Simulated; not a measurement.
**Gd (bcc type): a single-point run**

Aim: a sound single-point run of Gd (bcc type).

Program: an electronic-structure code. Level of theory: DFT, PBEsol, all-electron LAPW, scalar-relativistic. These are calculated values, not measurements.

4 further runs of the same task are left out: 4 that didn't finish. Runs told in other sessions of the task aren't counted.

### Step 1. The structure to begin with

The structure is cubic, space group Im-3m (No. 229). The conventional cell has a = 3.890 Å, b = 3.890 Å, c = 3.890 Å, α = 90.00°, β = 90.00°, γ = 90.00°. Around Gd (site symmetry m-3m) lie 8 Gd at 3.37 Å.

As a file:

```cif
data_structure
_symmetry_space_group_name_H-M 'P 1'
_symmetry_Int_Tables_number 1
_cell_length_a 3.3685
_cell_length_b 3.3685
_cell_length_c 3.3685
_cell_angle_alpha 109.471
_cell_angle_beta 109.471
_cell_angle_gamma 109.471
_cell_volume 29.42
loop_
_atom_site_label
_atom_site_type_symbol
_atom_site_fract_x
_atom_site_fract_y
_atom_site_fract_z
_atom_site_occupancy
Gd1 Gd 0.00000 0.00000 0.00000 1
```

### Step 2. The run

Input file input.yaml:

```yaml
crystal:
  lattice:
    - [-1.9447849908, 1.9447849908, 1.9447849908]
    - [1.9447849908, -1.9447849908, 1.9447849908]
    - [1.9447849908, 1.9447849908, -1.9447849908]
  atoms:
    - { symbol: Gd, position: [0.0, 0.0, 0.0], spin: 7.0 }
magnetization:
  spin_polarized: true
kpoints:
  mp_grid: { grid: [14, 14, 14] }
scf:
  Occupations: { method: fermi_dirac, width: 0.08 }
  max_iter: 60
hamiltonian:
  xc: pbesol
  pseudopotentials: { kind: all_electron, lapw: { basis_error: 0.001 } }
output:
  forces: true
  stress: true
  eigenvalues: true
  populations: true
```

Command:

```sh
dft run input.yaml --threads 1 --pin off --max-ram 3072MiB --backend cpu --events-out ev --progress --plain --runs-dir out
```

The log of the run:

```text
Error: YAML parse error: error: line 13 column 3: unknown field `Occupations`, expected one of max_iter, algorithm, n_extra_bands, self_checks, convergence, lower_state_search, omitted_lower_state_checks, lower_solution_reach, mixing, occupations, eigensolver, initial_density, exx
  --> <input>:13:3
   |
11 |   mp_grid: { grid: [14, 14, 14] }
12 | scf:
13 |   Occupations: { method: fermi_dirac, width: 0.08 }
   |   ^ unknown field `Occupations`, expected one of max_iter, algorithm, n_extra_bands, self_checks, convergence, lower_state_search, omitted_lower_state_checks, lower_solution_reach, mixing, occupations, eigensolver, initial_density, exx
14 |   max_iter: 60
15 | hamiltonian:
   |
```

Run time: 0.03 s. Hardware: 1 thread of Arm Neoverse V1, shared host; peak memory 0.021 GiB.

### Step 3. Reading the log

The run ended at the input check. Its message: «line 13 column 3: unknown field `Occupations`, expected one of max_iter, algorithm, n_extra_bands, self_checks, convergence, ...»

One keyword is written wrongly, so the input can't be read.

Remedy: spell the key as the program lists it.

### Step 4. Results

```
quantity           value
  ending         refused
   cause  a misspelt key
```

In words: Nothing from this run should be quoted.
